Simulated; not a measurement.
# Al2InSb3: further runs on a relaxed guess

This session takes a relaxed cell of Al2InSb3 and sets out to see whether it has a gap, which orbitals make up the states near it and how charge is shared, tighten the relaxation and test it by its phonons.

Method: DFT PBE, scalar-relativistic, plane waves, PAW.

## 1. The system as given

Symmetry: P3m1, No. 156, trigonal system. The conventional cell has a = 4.481 Å, b = 4.481 Å, c = 22.174 Å, α = 90.00°, β = 90.00°, γ = 120.00°. Around Al (site symmetry 3m) lie 4 Sb at 2.71 to 2.73 Å. Al (site symmetry 3m) is surrounded by 4 Sb at 2.70 to 2.72 Å. Around Al (site symmetry 3m) lie 4 Sb at 2.70 to 2.73 Å. Around In (site symmetry 3m) lie 4 Sb at 2.81 to 2.87 Å. Sb (site symmetry 3m) has 3 Al at 2.73 Å and 1 In at 2.87 Å in its first shell of neighbours. Sb (site symmetry 3m) has 4 Al at 2.71 to 2.73 Å in its first shell of neighbours. Only part of the 12 independent sites is listed.

Structure file:

```cif
data_structure
_symmetry_space_group_name_H-M 'P3m1'
_symmetry_Int_Tables_number 156
_cell_length_a 4.4806
_cell_length_b 4.4806
_cell_length_c 22.1742
_cell_angle_alpha 90.000
_cell_angle_beta 90.000
_cell_angle_gamma 120.000
_cell_volume 385.53
loop_
_atom_site_label
_atom_site_type_symbol
_atom_site_symmetry_multiplicity
_atom_site_Wyckoff_symbol
_atom_site_fract_x
_atom_site_fract_y
_atom_site_fract_z
_atom_site_occupancy
Al1 Al 1 a 0.00000 0.00000 0.50011 1
Al2 Al 1 c 0.66667 0.33333 0.99973 1
Al3 Al 1 c 0.66667 0.33333 0.33841 1
Al4 Al 1 c 0.66667 0.33333 0.66143 1
In1 In 1 a 0.00000 0.00000 0.17038 1
In2 In 1 a 0.00000 0.00000 0.83195 1
Sb1 Sb 1 a 0.00000 0.00000 0.29961 1
Sb2 Sb 1 a 0.00000 0.00000 0.62233 1
Sb3 Sb 1 a 0.00000 0.00000 0.96119 1
Sb4 Sb 1 c 0.66667 0.33333 0.12138 1
Sb5 Sb 1 c 0.66667 0.33333 0.46072 1
Sb6 Sb 1 c 0.66667 0.33333 0.78297 1
```

It is the end of an earlier relaxation with the same method, from a generated guess; it is a trial structure. At a tolerance of 0.02 Å it has space group P3m1 (No. 156); it has 32.13 Å³/atom, an uncorrected energy of -0.13 eV/atom over the elements.

## 2. Bands, states and charges

The input, input.yaml:

```yaml
crystal:
  lattice:
    - [4.480617454, -2.89e-08, 0.0]
    - [-2.240308702, 3.8803285543, 0.0]
    - [0.0, 0.0, 22.1742448]
  atoms:
    - { symbol: Al, position: [0.0, 0.0, 0.500111] }
    - { symbol: Al, position: [0.6666666667, 0.3333333333, 0.999731] }
    - { symbol: Al, position: [0.6666666667, 0.3333333333, 0.338405] }
    - { symbol: Al, position: [0.6666666667, 0.3333333333, 0.661426] }
    - { symbol: In, position: [0.0, 0.0, 0.170383] }
    - { symbol: In, position: [0.0, 0.0, 0.831946] }
    - { symbol: Sb, position: [0.0, 0.0, 0.299609] }
    - { symbol: Sb, position: [0.0, 0.0, 0.622329] }
    - { symbol: Sb, position: [0.0, 0.0, 0.961188] }
    - { symbol: Sb, position: [0.6666666667, 0.3333333333, 0.121384] }
    - { symbol: Sb, position: [0.6666666667, 0.3333333333, 0.460715] }
    - { symbol: Sb, position: [0.6666666667, 0.3333333333, 0.782972] }
basis:
  ecutwfc: 420
kpoints:
  mp_grid: { grid: [12, 12, 2] }
  band_path:
    path:
      - [[0.0, 0.0, 0.0], [0.5, 0.0, 0.0], [0.33333333, 0.33333333, 0.0], [0.0, 0.0, 0.0], [0.0, 0.0, 0.5], [0.5, 0.0, 0.5], [0.33333333, 0.33333333, 0.5], [0.0, 0.0, 0.5]]
      - [[0.5, 0.0, 0.5], [0.5, 0.0, 0.0]]
      - [[0.33333333, 0.33333333, 0.5], [0.33333333, 0.33333333, 0.0]]
    npoints: 10
hamiltonian:
  xc: pbe
scf:
  occupations: { method: gaussian, width: 0.02 }
  n_extra_bands: 30
output:
  forces: true
  stress: true
  eigenvalues: true
  populations: true
  dos: { projected: true, de: 0.02, nscf_kmesh: { grid: [18, 18, 3] } }
  bader: false
  write_density: true
  write_potential: true
  elf: true
  volumetric_format: npy
```

On the command line:

```bash
> dft run input.yaml --threads 4 --pin off --max-ram 8192MiB --backend cpu --events-out ev --progress --plain --runs-dir out
```

Standard output:

```text
Warning: RAYON_NUM_THREADS=4 ignored (pool sized by the plan → 4); use --threads N
scf.n_extra_bands = 30 over 64 filled bands (N_el = 128.0): the run solves 94 bands
Engine: dft, x86_64-unknown-linux-gnu
Pseudopotentials: kind: paw
Pseudopotential: Al, paw, valence charge 3, recommended cutoff 420 eV (normal), Al.paw
Pseudopotential: In, paw, valence charge 13, recommended cutoff 420 eV (normal), In.paw
Pseudopotential: Sb, paw, valence charge 15, recommended cutoff 420 eV (normal), Sb.paw
Functional definition: PBE
  parameter kappa = 0.804
  parameter beta = 0.06672455060314922
  exchange = pbe_x(kappa = kappa, mu = beta*pi^2/3)
  correlation = pbe_c(beta = beta)
Crystal: 12 atoms, lattice volume = 385.527 Å³
Basis set: ecut = 420 eV, 7533 PW (Γ), exchange–correlation on 60×60×300 points (8 copies of the dense FFT grid, shifted against one another)
Bands: 94, of which v1, the nominal top of the filled ones, is band 64 counted from 1 (63 counted from 0)
Symmetry: 6 space group operations
Space group: P3m1 (ITA 156), of the structure as read, at distance tolerance 7.3e-5 Å
k-points: 38 of 288 (time reversal used)
Non-local potential: Al, projectors of the file, l = 0: 2, l = 1: 2, l = 2: 1
Non-local potential: In, projectors of the file, l = 0: 2, l = 1: 2, l = 2: 2, l = 3: 2
Non-local potential: Sb, projectors of the file, l = 0: 2, l = 1: 2, l = 2: 2, l = 3: 2
PAW form: soft (Blöchl's): semilocal exchange-correlation on the pseudo side does not see the compensation charge
PAW one-centre angular grid: Al, 110 points (default); XC on 64 Gauss nodes
PAW one-centre angular grid: In, 590 points (default); XC on 64 Gauss nodes
PAW one-centre angular grid: Sb, 590 points (default); XC on 64 Gauss nodes
Initial density: superposition of atomic densities (neutral atoms: chi_scale 0, normalization atom), corrected by the library's trained network
Initial wavefunctions: pseudopotential atomic-orbital guess
Functional: x = pbe(κ = 0.804, μ = 0.2195149727645171), c = pbe(β = 0.06672455060314922)
SCF iter   1: F=—  HF=-52254.241857 eV  |F-HF|=—  |Δ(HF+E_count)|=         —  Δρ=1.61e-3  dr2=3.33e-2  ethr=1.77e-3  ⟨swp⟩=6.4  Hψ=15491  notcnv=0  defer=461
preconditioner: auto → Resta (q_TF=auto, 2.270 Å⁻¹)  ε∞=2.7  [insulator: Δε(μ)=0.434 eV  Ē_g=11.963 eV  σ=0.020 eV  W_gap=1.00  n_scr=82 (ndim 8)  ℏωp=15.6 eV  f_vac=0.050  D(μ)=0.00/eV (n_scr^D=0)  ε∞_Penn≈2.7]
SCF iter   2: F=—  HF=-52254.228709 eV  |F-HF|=—  |Δ(HF+E_count)|=   1.31e-2  Δρ=8.65e-4  dr2=6.05e-3  ethr=2.60e-5  ⟨swp⟩=2.4  Hψ=5709  notcnv=0  defer=901
SCF iter   3: F=—  HF=-52254.228361 eV  |F-HF|=—  |Δ(HF+E_count)|=   3.47e-4  Δρ=3.37e-4  dr2=1.46e-3  ethr=4.73e-6  ⟨swp⟩=2.3  Hψ=4154  notcnv=0  defer=901
SCF iter   4: F=—  HF=-52254.228534 eV  |F-HF|=—  |Δ(HF+E_count)|=   1.72e-4  Δρ=1.59e-4  dr2=7.20e-4  ethr=1.14e-6  ⟨swp⟩=2.0  Hψ=3282  notcnv=0  defer=901
SCF iter   5: F=—  HF=-52254.228520 eV  |F-HF|=—  |Δ(HF+E_count)|=   1.42e-5  Δρ=8.74e-5  dr2=1.17e-4  ethr=5.63e-7  ⟨swp⟩=2.0  Hψ=3086  notcnv=0  defer=901
SCF iter   6: F=—  HF=-52254.228556 eV  |F-HF|=—  |Δ(HF+E_count)|=   3.59e-5  Δρ=3.68e-5  dr2=1.64e-5  ethr=9.14e-8  ⟨swp⟩=2.0  Hψ=3232  notcnv=0  defer=901
SCF iter   7: F=—  HF=-52254.228472 eV  |F-HF|=—  |Δ(HF+E_count)|=   8.33e-5  Δρ=1.55e-5  dr2=2.32e-6  ethr=1.28e-8  ⟨swp⟩=2.0  Hψ=3794  notcnv=0  defer=901
SCF iter   8: F=—  HF=-52254.228474 eV  |F-HF|=—  |Δ(HF+E_count)|=   1.45e-6  Δρ=8.00e-6  dr2=3.15e-6  ethr=1.82e-9  ⟨swp⟩=2.0  Hψ=3852  notcnv=0  defer=901
SCF iter   9: F=—  HF=-52254.228474 eV  |F-HF|=—  |Δ(HF+E_count)|=   4.69e-8  Δρ=4.31e-6  dr2=4.74e-7  ethr=1.82e-9  ⟨swp⟩=1.9  Hψ=3040  notcnv=0  defer=901
SCF iter  10: F=-52254.228474 eV  HF=-52254.228474 eV  |F-HF|=7.60e-9  |Δ(HF+E_count)|=   4.37e-8  Δρ=1.41e-6  dr2=3.51e-8  ethr=7.81e-11  ⟨swp⟩=18.4  Hψ=29878  notcnv=0
SCF 1 converged in 10 iterations: F = -52254.228474 eV  dr2 = 3.51e-8
NSCF: frozen V_eff on 93 k-points
NSCF: frozen V_eff on 101 k-points
SCF converged after 10 iterations
Free energy (F): -52254.228474 eV
Harris-Foulkes:  -52254.228474 eV  (|F-HF|=7.60e-9)
Internal energy: -52254.228474 eV  (E = F + TS)
E sigma→0 (E₀):  -52254.228474 eV
Fermi energy:    6.566191 eV
--- Per-component energies (eV) ---
  E_band       = -1405.389279
  E_kinetic    = 1813.867481
  E_local      = -15627.023358  (includes V_loc(G=0)·N_el)
  E_nonlocal   = 2955.378411
  E_hartree    = 6971.487794
  E_xc         = -1414.244436
  E_vxc        = -884.434561  (∫ρ·V_xc dr)
  E_paw        = -37640.987925  (= ΣΔE_a)
  E_vpaw       = -3606.147183  (= ΣTr[D̂ρ^β])
  E_aug_tail   = 0.000034  (compensation charges beyond the density's cutoff)
  E_ewald      = -9312.706476
  E_smearing   = -0.000000  (= −TS)
  E_closure    = 0.000000  (closes the sum)
  Σ components = -52254.228474   (vs F -52254.228474, Δ=0.00e0)
--- Forces (eV/Å), atoms counted from 1 ---
  atom   1  Al     0.00000000     0.00000000     0.00035244
  atom   2  Al     0.00000000    -0.00000000    -0.00030524
  atom   3  Al     0.00000000    -0.00000000     0.00094170
  atom   4  Al     0.00000000    -0.00000000     0.00009429
  atom   5  In    -0.00000000     0.00000000     0.00121257
  atom   6  In     0.00000000     0.00000000     0.00115406
  atom   7  Sb     0.00000000     0.00000000    -0.00118620
  atom   8  Sb    -0.00000000     0.00000000    -0.00122410
  atom   9  Sb    -0.00000000     0.00000000    -0.00076518
  atom  10  Sb     0.00000000    -0.00000000     0.00009901
  atom  11  Sb     0.00000000    -0.00000000    -0.00032365
  atom  12  Sb     0.00000000    -0.00000000    -0.00005840
  max |Σ_I F_I| component: 8.70e-6 eV/Å
--- Stress (GPa, compression-positive) ---
       -0.007311       0.000000       0.000000
        0.000000      -0.007311      -0.000000
        0.000000      -0.000000       0.003024
  P = ⅓ Tr σ = -0.0039 GPa (-0.039 kbar)
--- Band table (eV; the first three rows and the last of 38) ---
  k-point 0: bands = ["-22.2514", "-22.2479", "-22.2381", "-22.2381", "-22.2345", "-22.2345", "-22.2212", "-22.2212", "-22.2176", "-22.2176", "-22.1780", "-22.1779", "-22.1779", "-22.1744", "-22.1744", "-22.1742", "-22.1624", "-22.1624", "-22.1586", "-22.1586", "-22.0842", "-22.0842", "-22.0807", "-22.0783", "-22.0783", "-22.0744", "-22.0659", "-22.0659", "-22.0598", "-22.0598", "-8.1871", "-8.1807", "-8.1679", "-8.1679", "-8.1617", "-8.1617", "-8.0965", "-8.0965", "-8.0902", "-8.0902", "-4.3436", "-4.1208", "-4.0936", "-3.5155", "-3.4963", "-3.0756", "0.7993", "1.6789", "1.8257", "3.8010", "3.9367", "5.0515", "5.0515", "5.2961", "5.2961", "5.3403", "5.3403", "5.7567", "5.7567", "5.9839", "6.1602", "6.1602", "6.3551", "6.3551", "6.7766", "6.8116", "7.1469", "7.2186", "7.7943", "7.9712", "8.9127", "8.9127", "9.2642", "9.2642", "9.3265", "9.3265", "9.3853", "9.7557", "9.9417", "9.9417", "10.1012", "10.2862", "10.2862", "10.6273", "10.6273", "12.0987", "12.3460", "12.3869", "12.3869", "12.5084", "12.6249", "12.6977", "13.1491", "13.1491"]
  k-point 1: bands = ["-22.2514", "-22.2479", "-22.2381", "-22.2381", "-22.2345", "-22.2345", "-22.2212", "-22.2212", "-22.2176", "-22.2176", "-22.1780", "-22.1779", "-22.1779", "-22.1744", "-22.1744", "-22.1742", "-22.1624", "-22.1624", "-22.1586", "-22.1586", "-22.0842", "-22.0842", "-22.0807", "-22.0783", "-22.0783", "-22.0744", "-22.0659", "-22.0659", "-22.0598", "-22.0598", "-8.1871", "-8.1807", "-8.1679", "-8.1679", "-8.1617", "-8.1617", "-8.0965", "-8.0965", "-8.0902", "-8.0902", "-4.2995", "-4.2654", "-3.8592", "-3.8112", "-3.2138", "-3.1977", "1.0162", "1.1069", "2.5784", "2.8796", "5.0090", "5.0566", "5.0566", "5.1354", "5.2463", "5.2463", "5.4040", "5.4040", "5.7216", "5.7216", "6.2019", "6.2019", "6.3293", "6.3293", "6.8028", "7.0423", "7.3095", "7.4962", "7.6286", "7.7800", "8.9363", "8.9363", "9.1459", "9.1459", "9.3150", "9.4091", "9.4747", "9.4747", "9.8292", "9.8292", "10.4144", "10.4144", "10.5569", "10.5569", "10.8466", "11.4629", "12.2922", "12.3070", "12.4374", "12.4374", "12.8654", "12.8654", "13.0611", "13.1003"]
  k-point 2: bands = ["-22.2513", "-22.2477", "-22.2382", "-22.2381", "-22.2346", "-22.2345", "-22.2212", "-22.2210", "-22.2176", "-22.2174", "-22.1780", "-22.1777", "-22.1777", "-22.1745", "-22.1742", "-22.1740", "-22.1625", "-22.1624", "-22.1586", "-22.1585", "-22.0843", "-22.0841", "-22.0806", "-22.0783", "-22.0782", "-22.0743", "-22.0660", "-22.0659", "-22.0598", "-22.0597", "-8.1895", "-8.1832", "-8.1673", "-8.1662", "-8.1610", "-8.1600", "-8.0973", "-8.0963", "-8.0910", "-8.0900", "-4.2903", "-4.0691", "-4.0405", "-3.4666", "-3.4501", "-3.0332", "0.8253", "1.6773", "1.8268", "3.6887", "3.8206", "4.5445", "4.8019", "4.9028", "4.9426", "5.1903", "5.2378", "5.3061", "5.6091", "5.6717", "5.7431", "5.9668", "6.0562", "6.2671", "7.2722", "7.4126", "7.6022", "7.6679", "8.1642", "8.2860", "8.8688", "9.0542", "9.1215", "9.1885", "9.4271", "9.5045", "9.5612", "9.8343", "9.8669", "10.0189", "10.1483", "10.3037", "10.4932", "10.5744", "10.8362", "11.9024", "12.1973", "12.2904", "12.4102", "12.5533", "12.6856", "12.7840", "13.0388", "13.2248"]
  k-point 37: bands = ["-22.2495", "-22.2459", "-22.2388", "-22.2382", "-22.2352", "-22.2346", "-22.2200", "-22.2195", "-22.2164", "-22.2159", "-22.1776", "-22.1764", "-22.1760", "-22.1739", "-22.1729", "-22.1720", "-22.1625", "-22.1623", "-22.1586", "-22.1585", "-22.0836", "-22.0835", "-22.0792", "-22.0776", "-22.0775", "-22.0729", "-22.0655", "-22.0654", "-22.0594", "-22.0593", "-8.2283", "-8.2221", "-8.1513", "-8.1507", "-8.1451", "-8.1443", "-8.0999", "-8.0981", "-8.0936", "-8.0919", "-2.7697", "-2.7677", "-2.7244", "-2.7083", "-2.4768", "-2.4591", "0.7075", "0.8590", "0.9150", "1.0614", "1.0807", "1.1216", "2.6037", "2.7401", "3.0533", "3.2930", "3.8207", "3.9059", "3.9375", "3.9497", "4.0271", "4.0427", "4.7330", "4.8999", "7.7254", "8.0992", "8.3286", "8.4155", "9.2117", "9.5496", "9.5666", "9.6621", "9.9697", "10.2555", "10.9773", "10.9853", "11.2595", "11.2665", "11.3254", "11.4174", "11.5180", "11.7827", "12.0078", "12.1169", "12.2461", "12.3932", "12.4956", "12.5551", "12.6670", "12.7152", "12.9625", "13.1496", "13.2354", "13.4479"]
--- Löwdin populations: 12 sites ---
  site symbol       q [e]
     0     Al      2.9589
     1     Al      2.9540
     2     Al      2.9577
     3     Al      2.9537
     4     In     13.0302
     5     In     13.0302
     6     Sb     14.9702
     7     Sb     14.9870
     8     Sb     14.9669
     9     Sb     14.9551
    10     Sb     14.9920
    11     Sb     14.9537
  spilling = 0.002269 (of n_electrons = 128.000000)
```

Wall time 98 s (4 threads of Intel Xeon 6975P-C (Granite Rapids), shared host); peak memory 2.8 GiB.

Per atom:

```csv
atom,Löwdin electrons
Al1,2.96
Al2,2.95
Al3,2.96
Al4,2.95
In5,13.03
In6,13.03
Sb7,14.97
Sb8,14.99
Sb9,14.97
Sb10,14.96
Sb11,14.99
Sb12,14.95
```

The Löwdin counts miss 0.29 of the 128 electrons, which the atomic orbitals do not span, so they are no charges.

bands.tsv at the labelled points (eV, zero at the valence-band top; the bands nearest the gap):

```
point  band 61  band 62  band 63  band 64  band 65  band 66  band 67  band 68
    Γ    -0.20    -0.20     0.00     0.00     0.42     0.46     0.79     0.86
    M    -1.57    -1.57    -1.33    -1.04     0.74     0.88     0.92     1.17
    K    -1.95    -1.84    -1.84    -1.77     1.74     1.78     2.03     2.16
    Γ    -0.20    -0.20     0.00     0.00     0.42     0.46     0.79     0.86
    A    -0.15    -0.15    -0.03    -0.03     0.45     0.69     0.95     1.14
    L    -1.81    -1.68    -1.22    -1.10     0.86     0.92     1.09     1.11
    H    -2.33    -2.31    -1.62    -1.45     1.37     1.74     1.97     2.06
    A    -0.15    -0.15    -0.03    -0.03     0.45     0.69     0.95     1.14
    L    -1.81    -1.68    -1.22    -1.10     0.86     0.92     1.09     1.11
    M    -1.57    -1.57    -1.33    -1.04     0.74     0.88     0.92     1.17
    H    -2.33    -2.31    -1.62    -1.45     1.37     1.74     1.97     2.06
    K    -1.95    -1.84    -1.84    -1.77     1.74     1.78     2.03     2.16
```

Highest filled and lowest empty level along the path:

```
distance (1/Å)  highest filled (eV)  lowest empty (eV)
          0.00                 0.00               0.42
          0.32                -0.42               1.25
          0.65                -0.96               0.74
          0.90                -1.22               0.89
          1.09                -1.56               1.46
          1.28                -1.77               1.74
          1.65                -1.29               1.45
          2.02                -0.19               1.21
          2.24                 0.00               0.44
          2.30                -0.02               0.44
          2.35                -0.03               0.45
          2.68                -0.47               1.15
          3.00                -1.02               0.92
          3.26                -1.29               0.98
          3.44                -1.52               1.32
          3.63                -1.45               1.37
          4.00                -1.26               1.76
          4.38                -0.22               1.21
          4.58                -1.10               0.85
          4.64                -1.06               0.77
          4.69                -1.04               0.74
          4.74                -1.47               1.39
          4.79                -1.60               1.57
          4.85                -1.77               1.74
```

States per cell in windows of 1 eV, from dos.tsv and pdos.tsv (zero at the valence-band top):

| from | to | total | Al 3s | Al 3p | In 5s | In 5p | Sb 5s | Sb 5p |
| --- | --- | --- | --- | --- | --- | --- | --- | --- |
| -8 | -7 | 0.00 | 0.00 | 0.00 | 0.00 | 0.00 | 0.00 | 0.00 |
| -7 | -6 | 0.00 | 0.00 | 0.00 | 0.00 | 0.00 | 0.00 | 0.00 |
| -6 | -5 | 6.53 | 1.75 | 0.28 | 1.15 | 0.13 | 0.22 | 2.95 |
| -5 | -4 | 3.49 | 0.82 | 0.22 | 0.38 | 0.08 | 0.36 | 1.59 |
| -4 | -3 | 4.19 | 0.30 | 0.99 | 0.12 | 0.33 | 0.20 | 2.20 |
| -3 | -2 | 8.79 | 0.22 | 2.20 | 0.11 | 0.84 | 0.15 | 5.19 |
| -2 | -1 | 10.64 | 0.10 | 2.03 | 0.07 | 1.20 | 0.08 | 7.05 |
| -1 | 0 | 2.37 | 0.01 | 0.21 | 0.01 | 0.32 | 0.01 | 1.78 |
| 0 | 1 | 0.54 | 0.10 | 0.15 | 0.05 | 0.02 | 0.09 | 0.10 |
| 1 | 2 | 7.57 | 1.25 | 1.74 | 0.68 | 0.60 | 0.93 | 1.83 |
| 2 | 3 | 8.02 | 0.78 | 2.40 | 0.33 | 0.97 | 0.58 | 2.00 |
| 3 | 4 | 10.30 | 0.48 | 3.38 | 0.19 | 1.73 | 0.45 | 2.44 |
| 4 | 5 | 8.77 | 0.32 | 2.47 | 0.11 | 1.46 | 0.38 | 2.02 |
| 5 | 6 | 8.40 | 0.24 | 1.71 | 0.07 | 1.02 | 0.24 | 1.63 |

Below -8 eV lie 92 or so more states.

Density in a lattice plane of the grid's cell (edges 4.48 and 22.17 Å, at 0.000 of the third edge), which holds Al and In and Sb.

Values in e/Å³, 12 rows by 6 columns:
```
 0.64  0.30  0.07  0.02  0.07  0.30
12.46  1.69  0.15  0.10  0.15  1.69
 0.04  0.05  0.09  0.13  0.09  0.05
 0.54  0.29  0.14  0.09  0.14  0.29
 0.96  0.38  0.08  0.03  0.08  0.38
 0.06  0.17  0.15  0.13  0.15  0.17
 0.03  0.04  0.07  0.09  0.07  0.04
 1.41  0.48  0.17  0.11  0.17  0.48
 0.50  0.25  0.06  0.02  0.06  0.25
12.19  1.66  0.16  0.11  0.16  1.66
 0.03  0.04  0.08  0.11  0.08  0.04
 0.84  0.38  0.15  0.10  0.15  0.38
```
Columns run along the first of these edges and rows up along the second, over one cell in 6 and 12 even steps from the bottom left corner. Atoms in the plane (fractional): Al at (1.00, 0.50), In at (1.00, 0.17), In at (1.00, 0.83), Sb at (1.00, 0.30), Sb at (1.00, 0.62), Sb at (1.00, 0.96).

ELF in the same plane.

Ten even steps from ' ' (0.00) to '@' (0.92):
```
  --**::**--
##**..  ..**
  ::::::::::
::::**++**::
  ..==++==..
::::..::..::
..==##==##==
  --++..++--
@@##..  ..##
====##++##==
--++**++**++
    ..--..  
==**++--++**
  ::##--##::
++**::  ::**
..::::..::::
  ::++**++::
..::++++++::
    ..--..  
--++##--##++
```
Columns run along the first of these edges and rows up along the second, over one cell in 6 and 20 even steps from the bottom left corner. Atoms in the plane (fractional): Al at (1.00, 0.50), In at (1.00, 0.17), In at (1.00, 0.83), Sb at (1.00, 0.30), Sb at (1.00, 0.62), Sb at (1.00, 0.96).

Both are smooth fields of the valence electrons: close to the nuclei they are not physical.

Outside the cores ELF peaks at 0.93 on the Al–Sb line, 1.1 Å from Al; 0.68 on the Sb–In line, 1.4 Å from Sb; 0.66 beside Sb, off the lines to its neighbours, 1.4 Å from Sb.

(Continued in part 2 of 4.)
